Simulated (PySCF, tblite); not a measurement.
# C₃H₉BrOSi₂: geometry, infrared bands and NMR shifts

Wanted: the infrared bands and NMR shifts of C₃H₉BrOSi₂ (`CO[Si@@H](Br)/C=C\[SiH3]`), by calculation.

Programs: tblite 0.8.0 and PySCF 2.14.0, with density-fitted response routines of our own. Each step states its level of theory. These are calculated values for one molecule in the gas phase, unless marked as measured. Atoms are numbered from 0 throughout.

## 1. The starting structure

16 atoms, charge 0, multiplicity 1; geometry from: force field or distance geometry start.

Bonds of the start (Å): C0–O1 1.41, O1–Si2 1.67, Si2–Br3 2.19, Si2–C4 1.83, C4–C5 1.35, C5–Si6 1.84, C0–H7 1.10, C0–H8 1.10, C0–H9 1.09, Si2–H10 1.49, C4–H11 1.08, C5–H12 1.09, Si6–H13 1.49, Si6–H14 1.48, Si6–H15 1.49.

## 2. Optimising the geometry with GFN2-xTB

The job: settings as JSON, then the geometry in Å.

```
{"job": {"kind": "relax", "xc": "GFN2-xTB", "basis": "xTB"}, "charge": 0, "multiplicity": 1}
C     -2.537100    -1.067800    -0.206100
O     -1.259500    -0.475200    -0.243000
Si    -0.706200     0.326600     1.118600
Br    -0.120500    -1.140800     2.641500
C      0.740900     1.393600     0.770500
C      1.796800     1.200100    -0.044900
Si     2.231300    -0.216200    -1.134300
H     -3.316300    -0.304800    -0.036500
H     -2.608600    -1.853100     0.557400
H     -2.733600    -1.529000    -1.175500
H     -1.819100     1.161500     1.652400
H      0.688300     2.320400     1.326500
H      2.552400     1.980900    -0.083900
H      3.673700    -0.137400    -1.485100
H      1.431300    -0.148200    -2.378500
H      1.978600    -1.501700    -0.418200
```

Command:

```sh
> OMP_NUM_THREADS=1 python probes_run.py task.json out
```

The driver reads the jobs from task.json and runs them one after another.

What it wrote:

```text
step      E/eV     max force
  0    -616.68087    1.744
  1    -616.77431    1.513
  2    -616.80712    0.437
  3    -616.81818    0.323
  4    -616.82790    0.225
  5    -616.83425    0.231
  6    -616.84125    0.189
  7    -616.84509    0.120
  8    -616.84836    0.122
  9    -616.85125    0.121
 10    -616.85382    0.113
 11    -616.85602    0.102
 12    -616.85862    0.156
 13    -616.86224    0.185
 14    -616.86667    0.171
 15    -616.87054    0.134
 16    -616.87344    0.123
 17    -616.87627    0.172
 18    -616.87997    0.208
 19    -616.88534    0.210
 20    -616.89265    0.252
 21    -616.90145    0.234
 22    -616.90992    0.196
 23    -616.91577    0.182
 24    -616.91954    0.168
 25    -616.92258    0.127
 26    -616.92450    0.137
 27    -616.92620    0.145
 28    -616.92803    0.123
 29    -616.93276    0.150
 30    -616.93512    0.150
 31    -616.93845    0.110
 32    -616.93985    0.138
 33    -616.94073    0.082
 34    -616.94186    0.119
 35    -616.94327    0.085
 36    -616.94491    0.100
 37    -616.94553    0.108
 38    -616.94700    0.101
 39    -616.94802    0.083
 40    -616.94891    0.062
 41    -616.94940    0.052
 42    -616.94985    0.062
 43    -616.95037    0.064
 44    -616.95095    0.056
 45    -616.95144    0.061
 46    -616.95186    0.064
 47    -616.95231    0.055
 48    -616.95284    0.071
 49    -616.95331    0.060
 50    -616.95361    0.040
 51    -616.95382    0.043
 52    -616.95414    0.062
 53    -616.95468    0.102
 54    -616.95546    0.122
 55    -616.95621    0.093
 56    -616.95666    0.040
 57    -616.95694    0.041
 58    -616.95726    0.057
 59    -616.95768    0.065
 60    -616.95809    0.049
 61    -616.95843    0.059
 62    -616.95873    0.054
 63    -616.95905    0.062
 64    -616.95938    0.062
 65    -616.95964    0.036
 66    -616.95983    0.038
 67    -616.96003    0.038
 68    -616.96030    0.056
 69    -616.96066    0.063
 70    -616.96101    0.049
 71    -616.96128    0.043
 72    -616.96154    0.054
 73    -616.96191    0.074
 74    -616.96239    0.080
 75    -616.96284    0.058
 76    -616.96313    0.030
 77    -616.96330    0.029
 78    -616.96347    0.036
 79    -616.96368    0.038
 80    -616.96384    0.029
 81    -616.96393    0.020
 82    -616.96400    0.020
 83    -616.96408    0.027
 84    -616.96420    0.028
 85    -616.96432    0.026
 86    -616.96444    0.026
 87    -616.96458    0.034
 88    -616.96481    0.047
 89    -616.96515    0.050
 90    -616.96549    0.036
 91    -616.96571    0.031
 92    -616.96585    0.031
 93    -616.96599    0.037
 94    -616.96621    0.041
 95    -616.96642    0.032
 96    -616.96655    0.030
 97    -616.96664    0.023
 98    -616.96672    0.020
 99    -616.96678    0.015
100    -616.96681    0.011
101    -616.96682    0.010
102    -616.96684    0.011
103    -616.96687    0.012
104    -616.96691    0.013
105    -616.96696    0.014
106    -616.96701    0.015
107    -616.96706    0.019
108    -616.96711    0.018
109    -616.96714    0.014
110    -616.96717    0.013
111    -616.96722    0.014
112    -616.96726    0.014
113    -616.96729    0.010
114    -616.96730    0.006
```

The steps of the relaxation: (not every step is listed)

```
step  energy from step 0 (eV)  largest force (eV/Å)
   0                   0.0000                1.7441
   1                  -0.0934                1.5132
   2                  -0.1263                0.4374
   3                  -0.1373                0.3227
   4                  -0.1470                0.2247
   5                  -0.1534                0.2308
   6                  -0.1604                0.1895
   7                  -0.1642                0.1204
   8                  -0.1675                0.1215
  18                  -0.1991                0.2082
  28                  -0.2472                0.1229
  38                  -0.2661                0.1011
  48                  -0.2720                0.0711
  58                  -0.2764                0.0566
  68                  -0.2794                0.0559
  78                  -0.2826                0.0365
  88                  -0.2839                0.0470
  98                  -0.2858                0.0201
 108                  -0.2862                0.0176
 109                  -0.2863                0.0139
 110                  -0.2863                0.0134
 111                  -0.2863                0.0137
 112                  -0.2864                0.0139
 113                  -0.2864                0.0103
 114                  -0.2864                0.0064
```

Close pairs (by a distance rule), those that changed most:

```
   bond  before (Å)  after (Å)  change (Å)
 O1–Si2       1.674      1.612      -0.062
 C5–Si6       1.839      1.889      +0.050
 Si2–C4       1.831      1.866      +0.035
Si2–Br3       2.194      2.227      +0.033
Si2–H10       1.490      1.458      -0.032
Si6–H15       1.493      1.463      -0.030
Si6–H13       1.487      1.466      -0.020
  C4–C5       1.348      1.331      -0.017
```

The next job starts from the end point, and lists it.

## 3. Vibrational analysis with GFN2-xTB

The job: settings as JSON, then the geometry in Å.

```
{"job": {"kind": "ir", "xc": "GFN2-xTB", "basis": "xTB"}, "charge": 0, "multiplicity": 1}
C     -2.125431    -1.133692    -0.369744
O     -1.217571    -0.097047    -0.142585
Si    -0.748074     0.577462     1.244202
Br    -0.319553    -1.064822     2.686136
C      0.799914     1.544152     0.854560
C      1.747104     1.206491    -0.016849
Si     1.782068    -0.335346    -1.107662
H     -3.145382    -0.806436    -0.155003
H     -1.893320    -1.998025     0.258239
H     -2.049799    -1.418960    -1.418495
H     -1.802866     1.342176     1.898643
H      0.908284     2.458300     1.429729
H      2.592900     1.880179    -0.122764
H      3.164168    -0.477984    -1.575881
H      0.892635    -0.139979    -2.255301
H      1.407325    -1.527525    -0.346254
```

What it wrote:

```text
mode    cm-1     km/mol
  1      24.6      0.68
  2      71.3      0.78
  3      86.8      7.76
  4     102.1      2.05
  5     105.3      1.39
  6     129.3      1.79
  7     147.0      2.73
  8     218.0     22.66
  9     282.2      9.83
 10     293.5      4.85
 11     402.1     33.25
 12     450.9     19.82
 13     522.0     21.85
 14     570.5    149.05
 15     645.7     19.20
 16     663.1     18.25
 17     700.0    112.55
 18     712.9    186.14
 19     756.1    248.96
 20     776.2    208.75
 21     791.1    262.97
 22     807.7    241.63
 23     828.9    141.17
 24     966.9      0.15
 25    1132.2     15.26
 26    1135.5     51.68
 27    1164.5    136.36
 28    1192.5     11.46
 29    1343.5      4.02
 30    1421.7      5.76
 31    1480.3      3.88
 32    1482.0      4.39
 33    1640.0      4.02
 34    2243.8    430.98
 35    2249.7    247.98
 36    2264.0    234.78
 37    2294.7    263.29
 38    2955.5     25.06
 39    2967.6     33.87
 40    2987.7     51.99
 41    3007.9     65.43
 42    3008.8     25.02
```

The strongest bands and the atoms that carry them (share of the mass-weighted mode):

```
cm⁻¹  km/mol                         atoms
 756   249.0             Si2 22 %, O1 16 %
 776   208.8  H14 33 %, H15 29 %, Si6 14 %
 791   263.0            H14 45 %, H13 44 %
 808   241.6            H15 47 %, H13 39 %
2244   431.0            H13 75 %, H14 19 %
2250   248.0            H14 78 %, H13 20 %
2264   234.8                      H15 95 %
2295   263.3                      H10 96 %
```

## 4. NMR shieldings: PBE0/pcSseg-1

Same as in step 3 but for these lines:

```diff
@@ -1,2 +1,2 @@
-{"job": {"kind": "ir", "xc": "GFN2-xTB", "basis": "xTB"}, "charge": 0, "multiplicity": 1}
+{"job": {"kind": "nmr", "xc": "PBE0", "basis": "pcSseg-1"}, "charge": 0, "multiplicity": 1}
 C     -2.125431    -1.133692    -0.369744
```

Level: GIAO PBE0/pcSseg-1 NMR shielding, non-relativistic, gas phase.

What it wrote:

```text
coarse grid: 63128 points
cycle   1  E = -3346.9652693798  dE = -5.637e-01  |g| = 9.520e-01  |ddm| = 3.717e+00
cycle   2  E = -3346.8377226296  dE =  1.275e-01  |g| = 1.117e+00  |ddm| = 1.453e+00
cycle   3  E = -3347.0482453596  dE = -2.105e-01  |g| = 2.790e-01  |ddm| = 1.153e+00
cycle   4  E = -3347.0613129075  dE = -1.307e-02  |g| = 5.151e-02  |ddm| = 2.257e-01
cycle   5  E = -3347.0618215887  dE = -5.087e-04  |g| = 1.960e-02  |ddm| = 6.090e-02
cycle   6  E = -3347.0619121265  dE = -9.054e-05  |g| = 5.585e-03  |ddm| = 1.990e-02
cycle   7  E = -3347.0619190747  dE = -6.948e-06  |g| = 2.192e-03  |ddm| = 6.468e-03
final grid: 130112 points
cycle   8  E = -3347.0619540153  dE =  2.431e-06  |g| = 3.727e-03  |ddm| = 5.369e-03
cycle   9  E = -3347.0619455001  dE =  8.515e-06  |g| = 6.764e-03  |ddm| = 8.574e-03
cycle  10  E = -3347.0619576800  dE = -1.218e-05  |g| = 3.454e-04  |ddm| = 5.512e-03
cycle  11  E = -3347.0619577091  dE = -2.907e-08  |g| = 2.976e-05  |ddm| = 3.198e-04
cycle  12  E = -3347.0619577093  dE = -1.469e-10  |g| = 9.097e-06  |ddm| = 2.801e-05
converged SCF energy = -3347.0619577093

GIAO shielding tensors (ppm)
atom      isotropic    diamagn.    paramagn.     s11        s22        s33       span
  0 C      135.682     241.307    -105.625    110.893    112.173    183.980     73.087
  1 O      302.182     401.747     -99.565    231.737    319.865    354.944    123.206
  2 Si     365.464     880.583    -515.119    339.870    347.891    408.632     68.762
  3 Br    2600.738    3127.068    -526.330   2414.350   2540.366   2847.496    433.147
  4 C       32.583     262.194    -229.611    -81.991     18.027    161.714    243.704
  5 C       29.382     258.824    -229.442    -95.087      2.589    180.645    275.732
  6 Si     432.704     881.163    -448.459    410.668    429.759    457.685     47.017
  7 H       28.010      27.262       0.748     23.799     25.015     35.216     11.417
  8 H       27.589      28.997      -1.408     22.435     27.629     32.705     10.270
  9 H       27.770      28.911      -1.141     23.124     25.823     34.363     11.239
 10 H       25.868      28.522      -2.655     21.187     23.747     32.669     11.482
 11 H       24.692      29.791      -5.099     23.074     24.554     26.448      3.374
 12 H       24.092      29.291      -5.199     22.466     23.207     26.602      4.136
 13 H       27.721      29.464      -1.743     24.358     25.492     33.314      8.956
 14 H       27.421      30.517      -3.096     23.814     26.888     31.561      7.747
 15 H       27.323      31.177      -3.855     23.146     28.322     30.500      7.354
```

Run time: 83 s. Hardware: 1 thread of Arm Neoverse N1, shared host; peak memory 1 GiB.

The references, computed at this level on geometries of the same kind, shield at (ppm): 1H TMS 31.72, 13C TMS 186.9, 29Si TMS 349.2, 17O H2O 336.1, 79Br HBr 2622. Their shielding less the atom's gives the shift. The references are single molecules in the gas phase, so shifts against H2O, NH3, PH3, H3PO4 or CFCl3 are not on the usual liquid scales and can be off by tens of ppm. Atoms listed in one row are averaged.

```
        atoms                               environment  σ (ppm)  δ (ppm)  δ scaled to CDCl3
           C5                                 alkene CH     29.4    157.5              151.8
           C4                                 alkene CH     32.6    154.3              148.7
           C0                 methyl carbon bonded to O    135.7     51.2               48.1
          H12                  hydrogen on an alkene CH    24.09     7.63               7.29
          H11                  hydrogen on an alkene CH    24.69     7.03               6.73
          H10  hydrogen on a silicon bonded to C, Br, O    25.87     5.85                  –
H13, H14, H15         hydrogen on a silicon bonded to C    27.49     4.23                  –
   H7, H8, H9   hydrogen on a methyl carbon bonded to O    27.79     3.93               3.81
           O1                    oxygen bonded to C, Si    302.2     33.9                  –
          Si2             silicon bonded to C, Br, O, H    365.5    -16.3                  –
          Si6                  silicon bonded to C, 3 H    432.7    -83.5                  –
          Br3                      bromine bonded to Si     2601       21                  –
```

The scaled column applies a straight-line fit of computed shieldings to shifts measured in CDCl3, with any fitted terms for Cl, Br or S neighbours (root-mean-square error 0.16 ppm for H, 1.9 ppm for C).

The run also stored atomic charges by several schemes (e):

```
atoms  Mulliken    IAO  Hirshfeld  ESP fit
   C0     -0.01  -0.20      -0.03    -0.38
   O1     -0.64  -0.63      -0.21    -0.13
  Si2      1.04   1.07       0.40     0.27
  Br3     -0.40  -0.29      -0.12    -0.16
   C4     -0.43  -0.43      -0.14    -0.21
   C5     -0.38  -0.37      -0.11    -0.31
  Si6      0.55   0.59       0.30     0.46
```

Mayer bond orders: C0–O1 0.88, O1–Si2 1.00, Si2–Br3 0.90, Si2–C4 0.91, C4–C5 1.95, C5–Si6 0.88.

The fields below are evaluated on a grid from the run's orbitals.

Frontier orbitals at PBE0/pcSseg-1, with the share of their density that lies nearest to each atom:

```
orbital  energy (eV)                                                    lies on
   HOMO        -7.98                           Br3 42 %; C4, C5 about 19 % each
   LUMO        -1.31  C4, C5 about 27 % each; Si2 10 %; H11, H12 about 7 % each
```

ELF in a plane through or near 9 of the atoms.

Values, 10 rows by 14 columns:
```
0.00 0.00 0.00 0.00 0.00 0.00 0.00 0.00 0.00 0.00 0.00 0.00 0.00 0.00
0.00 0.00 0.00 0.00 0.00 0.03 0.00 0.00 0.26 0.14 0.00 0.00 0.00 0.00
0.00 0.00 0.00 0.00 0.88 1.00 0.37 0.20 1.00 1.00 0.55 0.00 0.00 0.00
0.00 0.00 0.05 0.06 0.14 0.81 0.71 0.30 0.81 0.94 0.12 0.00 0.00 0.00
0.00 0.00 0.97 1.00 0.70 0.90 0.69 0.17 0.59 0.21 0.07 0.45 0.01 0.00
0.00 0.00 0.05 0.31 0.74 0.87 0.05 0.71 0.41 0.68 0.98 0.99 0.47 0.00
0.00 0.00 0.09 0.41 0.21 0.20 0.75 0.03 0.08 0.92 0.63 0.16 0.01 0.00
0.00 0.00 0.45 0.76 0.35 0.91 0.97 0.10 0.08 0.99 0.91 0.03 0.00 0.00
0.00 0.00 0.00 0.04 0.02 0.08 0.11 0.00 0.00 0.00 0.00 0.00 0.00 0.00
0.00 0.00 0.00 0.00 0.00 0.00 0.00 0.00 0.00 0.00 0.00 0.00 0.00 0.00
```
The map spans 11.5 Å across and 10.2 Å up, centred on the molecule. Atoms in the plane (x, y in Å): C0 (2.3, -0.8), O1 (1.1, -0.1), C4 (-1.2, 1.5), C5 (-2.1, 0.5), H7 (3.2, -0.3), H9 (2.2, -1.8), H10 (1.4, 2.5), H11 (-1.5, 2.5), H12 (-3.1, 0.7).

log10 of the density (e/Å³) in the same plane.

Values, 10 rows by 14 columns:
```
-4.0 -4.0 -4.0 -4.0 -4.0 -4.0 -4.0 -4.0 -3.9 -4.0 -4.0 -4.0 -4.0 -4.0
-4.0 -4.0 -4.0 -3.9 -3.1 -2.6 -2.9 -2.8 -2.3 -2.5 -3.2 -4.0 -4.0 -4.0
-4.0 -4.0 -4.0 -2.7 -1.4 -0.4 -1.1 -1.3 -0.4 -0.8 -2.1 -3.2 -4.0 -4.0
-4.0 -3.7 -2.4 -1.6 -0.9  0.2 -0.1 -0.5 -0.2 -0.7 -2.1 -3.0 -4.0 -4.0
-4.0 -3.1 -1.3  0.1  0.1  0.2 -0.2 -0.5 -0.1 -0.9 -1.6 -1.8 -2.8 -4.0
-4.0 -3.4 -2.0 -0.9 -0.3 -0.3 -1.2 -0.4  1.1  0.1  0.2 -0.4 -2.0 -3.7
-4.0 -3.2 -2.2 -1.2 -0.7 -0.2 -0.6 -1.4 -0.9  0.1 -0.2 -1.3 -2.6 -4.0
-4.0 -3.2 -2.1 -1.3 -1.0 -0.6 -0.8 -2.0 -2.0 -1.0 -1.4 -2.4 -3.8 -4.0
-4.0 -3.9 -3.0 -2.5 -2.3 -2.1 -2.3 -2.9 -3.4 -3.0 -3.1 -3.8 -4.0 -4.0
-4.0 -4.0 -4.0 -3.9 -3.7 -3.6 -3.7 -4.0 -4.0 -4.0 -4.0 -4.0 -4.0 -4.0
```
The map spans 11.5 Å across and 10.2 Å up, centred on the molecule. Atoms in the plane (x, y in Å): C0 (2.3, -0.8), O1 (1.1, -0.1), C4 (-1.2, 1.5), C5 (-2.1, 0.5), H7 (3.2, -0.3), H9 (2.2, -1.8), H10 (1.4, 2.5), H11 (-1.5, 2.5), H12 (-3.1, 0.7).

On the surface of density 0.002 e/bohr³ the electrostatic potential runs from -0.67 V near O1 to 1.12 V near H10.

## 5. Summary of results

| quantity | value |
| --- | --- |
| strongest single infrared mode (GFN2-xTB) | 2244 cm⁻¹, 431 km/mol |
| zero-point energy (GFN2-xTB) | 67.2 kcal/mol |
| 13C shifts against TMS (PBE0/pcSseg-1) | 157.5, 154.3, 51.2 ppm |
| 1H shifts against TMS (PBE0/pcSseg-1, means over atoms taken as alike) | 7.63, 7.03, 5.85, 4.23, 3.93 ppm |
| 17O shifts against H2O (PBE0/pcSseg-1) | 33.9 ppm |
| 29Si shifts against TMS (PBE0/pcSseg-1) | -16.3, -83.5 ppm |
| 79Br shifts against HBr (PBE0/pcSseg-1) | 21 ppm |
| surface potential, least and greatest | -0.67 V and 1.12 V |

What this shows: Relaxing lowered the energy by 0.286 eV in 114 steps; the close pair that moved most is O1–Si2, from 1.674 to 1.612 Å. No mode is imaginary among the 42: a minimum at this level. The strongest single mode, at 2244 cm⁻¹, moves mainly H13. Unscaled tight-binding wavenumbers are off by several per cent, some by more. Its intensities can rank the bands wrongly. At PBE0/pcSseg-1: Shielding is most anisotropic at Br3 (span 433 ppm, paramagnetic term -526 ppm). At PBE0/pcSseg-1, counted by nearest atom on the grid, the HOMO lies on Br3 42 %; C4, C5 about 19 % each, the LUMO on C4, C5 about 27 % each; Si2 10 %. Spin-orbit coupling is left out, which matters for shieldings and couplings at and beside the heavy atoms.
